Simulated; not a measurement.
A first try at a relaxed scan of one distance of FGeH₂N, SMILES [NH2][Ge][F], using the Python package of the program (0.2.0).

Script `relaxed_scan.py`:
```python
"""Relaxed scan of one distance in FGeH2N."""

import dft as az
import numpy as np

geometry_ang = [
    ("N", [-0.6804, 0.0791, -0.3071]),
    ("Ge", [0.568, -0.1283, 0.9925]),
    ("F", [1.6427, -1.3932, 0.4755]),
    ("H", [-1.252, 0.9308, -0.0059]),
    ("H", [-0.2283, 0.438, -1.1963]),
]
molecule = az.Crystal.molecule()
for symbol, xyz in geometry_ang:
    molecule = molecule.atom(symbol, xyz)

setup = (
    molecule.calculation()
    .basis(gaussian="def-2SVP")
    .functional("pbe0")
)
symbols = [site.symbol for site in molecule.cartesian_sites]
pairs = [(0, 1), (0, 3), (0, 4), (1, 2)]
print("held (A)   E (eV)        ", "  ".join(f"{symbols[i]}{i}-{symbols[j]}{j}" for i, j in pairs))
for length in [1.67, 1.81, 1.96, 2.18, 2.45]:
    rep = setup.relax(constraints=[az.DistanceConstraint((0, 1), at=length)], force_tolerance=0.02, max_steps=60).run().report
    xyz = np.array(rep["positions_ang"])
    print(f"{length:6.2f} {rep['free_energy_ev']:14.5f}  ", "  ".join(f"{np.linalg.norm(xyz[i] - xyz[j]):.3f}" for i, j in pairs))
```

```console
$ python relaxed_scan.py
held (A)   E (eV)         N0-Ge1  N0-H3  N0-H4  Ge1-F2
Traceback (most recent call last):
  File "relaxed_scan.py", line 26, in <module>
    rep = setup.relax(constraints=[az.DistanceConstraint((0, 1), at=length)], force_tolerance=0.02, max_steps=60).run().report
          ~~~~~~~~~~~~~~~~~~~~~~~~~~~~~~~~~~~~~~~~~~~~~~~~~~~~~~~~~~~~~~~~~~~~~~~~~~~~~~~~~~~~~~~~~~~~~~~~~~~~~~~~~~~^^
  ...
dft.GaussianBasisError: pseudopotentials/gaussian/def-2svp.bse can't be read: No such file or directory (os error 2)
```
(Library frames cut from the traceback.)

Why does it end like this?

The fault: the library has no basis set of that name. The change:

```diff
--- before
+++ after
@@ -18,3 +18,3 @@
     molecule.calculation()
-    .basis(gaussian="def-2SVP")
+    .basis(gaussian="def2-SVP")
     .functional("pbe0")
```

With that change:

`python relaxed_scan.py` gives:
```text
held (A)   E (eV)         N0-Ge1  N0-H3  N0-H4  Ge1-F2
DeckWarning: relax.constraints: the input's atoms, or those drawn, lie off the distances that are held; a relaxation that starts there is brought onto them ahead of its first SCF, by positions alone, [...]
  1.67   -60736.86409   1.670  1.015  1.018  1.774
  1.81   -60737.17778   1.810  1.015  1.017  1.768
  1.96   -60736.95938   1.960  1.014  1.016  1.761
  2.18   -60736.22609   2.180  1.019  1.020  1.753
  2.45   -60735.27300   2.450  1.027  1.026  1.747
```
(Warnings from the package without file and line, shortened, repeats left out.)

What to keep in mind:
- Total energies depend on the basis set; only differences at equal settings carry meaning.
- The energies are electronic: no zero-point or thermal terms, and the basis set is short of its limit.
- Hardware and time: 97 s on 1 thread of Arm Neoverse V1, with other jobs on the host, peak memory 0.21 GiB.
